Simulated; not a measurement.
CH4BNO, SMILES BC(=N)O, vertical energies of changing the electron count

With the program through its Python package.

`ch4bno.xyz`
```text
8

B    -0.61650    1.14930   -0.34950
C     0.07410   -0.11780    0.04240
N     1.17580   -0.04200    0.65430
O    -0.41140   -1.33840   -0.27680
H    -1.69570    1.12880   -0.94960
H    -0.20080    2.26500   -0.10160
H     1.75650   -0.90060    0.95620
H     0.01010   -2.20140   -0.03120
```

Interactive session:
```pycon
>>> import dft as az
>>> def total_energy(molecule, charge=0, unpaired=0):
...     calc = molecule.calculation().basis(gaussian='6-31G*').functional('cam_b3lyp')
...     if charge:
...         calc = calc.charge(charge)
...     if unpaired:
...         calc = calc.spin('collinear', total=unpaired)
...     return calc.run().report['free_energy_ev']
...
>>> system = az.Crystal.molecule_from_extxyz('ch4bno.xyz')
>>> # total-energy differences at one geometry
>>> parent = total_energy(system, 0, 0)

>>> cation = total_energy(system, 1, 1)
>>> print(f'E(N)   = {parent:.5f} eV')
E(N)   = -5310.85471 eV
>>> print(f'E(N-1) = {cation:.5f} eV  (1 unpaired)')
E(N-1) = -5301.08967 eV  (1 unpaired)
>>> print(f'vertical ionisation energy {cation - parent:.3f} eV')
vertical ionisation energy 9.765 eV
```

At this unrelaxed geometry removing an electron costs 9.77 eV.

What to keep in mind:
- Total energies depend on the basis set; only differences at equal settings carry meaning.
- The geometry is a force-field or estimated start, not a minimum of this method, and the basis set is short of its limit. All parts are taken at fixed geometry, without zero-point energy. At an unrelaxed start these energies can be a whole eV from those at the minimum, and a small affinity can change sign.
- The whole script took 8.6 s on 1 thread of Arm Neoverse V1, on a shared host, peak memory 0.22 GiB.

(Lines on the test bed's own set-up are left out of the output.)
